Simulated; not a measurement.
A first try at a rigid torsion scan of CH3ClGeS, SMILES C[S][Ge][Cl], using the program through its Python package.

`run_torsion.py`
```python
"""Energy of CH3ClGeS as one group turns about a bond."""

import dft as az
from ase import Atoms

BASIS_SET = "def2-SVP"
FUNCTIONAL = "CAM-B3LYP"
CHARGE = -1
FORCE_TOL = 0.02

atoms = Atoms(["C", "S", "Ge", "Cl", "H", "H", "H"], positions=[
    (-0.2245, 0.6832, -0.5629),
    (1.23, -0.2724, -0.7785),
    (0.4185, -1.9625, 0.4214),
    (0.3491, -1.3495, 2.504),
    (-0.1511, 1.6736, -1.1477),
    (-1.15, 0.1992, -0.9842),
    (-0.4108, 0.9602, 0.5024),
])

# start the scan from a relaxed geometry
first = az.Crystal.molecule_from_ase(atoms).calculation()
first = first.basis(gaussian=BASIS_SET)
first = first.functional(FUNCTIONAL)
first = first.charge(CHARGE)
first = first.relax(force_tolerance=FORCE_TOL, max_steps=30)
atoms.positions = first.run(threads=1).report["positions_ang"]

start = atoms.get_dihedral(4, 0, 1, 2)
energies = {}
for turn in range(0, 360, 40):
    turned = atoms.copy()
    turned.set_dihedral(4, 0, 1, 2, start + turn, indices=[1, 2, 3])
    calculation = (
        az.Crystal.molecule_from_ase(turned).calculation()
        .basis(gaussian=BASIS_SET)  # the orbital basis, by name
        .functional(FUNCTIONAL)
        .charge(CHARGE)  # electrons removed from the neutral system
    )
    energies[round((start + turn) % 360)] = calculation.run(threads=1).report["free_energy_ev"]
floor = min(energies.values())
print("dihedral H4-C0-S1-Ge2 (deg)   E - E(min) (kcal/mol)")
for angle, e in sorted(energies.items()):
    print(f"{angle:8d} {23.060548 * (e - floor):14.3f}  " + "#" * int(30 * (e - floor) / max(max(energies.values()) - floor, 1e-9)))
```

```console
$ python run_torsion.py
dihedral H4-C0-S1-Ge2 (deg)   E - E(min) (kcal/mol)
       7          1.338  #############################
      47          0.196  ####
      87          1.291  ############################
     127          1.255  ###########################
     167          0.000
     207          1.188  ##########################
     247          1.354  ##############################
     287          0.202  ####
     327          1.202  ##########################
```

No error stopped it. What is wrong with the input all the same?

The fault: the net charge is wrong for this system. Mended:

```diff
--- before
+++ after
@@ -7,3 +7,2 @@
 FUNCTIONAL = "CAM-B3LYP"
-CHARGE = -1
 FORCE_TOL = 0.02
@@ -24,4 +23,3 @@
 first = first.functional(FUNCTIONAL)
-first = first.charge(CHARGE)
-first = first.relax(force_tolerance=FORCE_TOL, max_steps=30)
+first = first.relax(force_tolerance=FORCE_TOL, max_steps=80)
 atoms.positions = first.run(threads=1).report["positions_ang"]
@@ -37,3 +35,2 @@
         .functional(FUNCTIONAL)
-        .charge(CHARGE)  # electrons removed from the neutral system
     )
```

The mended script runs so:

```console
$ python run_torsion.py
dihedral H4-C0-S1-Ge2 (deg)   E - E(min) (kcal/mol)
       3          0.159  #######
      43          0.421  ####################
      83          0.322  ###############
     123          0.000
     163          0.361  #################
     203          0.379  ##################
     243          0.164  ########
     283          0.607  ##############################
     323          0.558  ###########################
```

The scan is rigid and the energies are electronic, in a modest basis. With rigid groups the curve can differ much from the relaxed path, the start wasn't checked as a minimum of this torsion, and equivalent turns needn't return to the same energy. The whole script took 4.8 min on 1 thread of Arm Neoverse N1, on a shared host, peak memory 0.33 GiB.
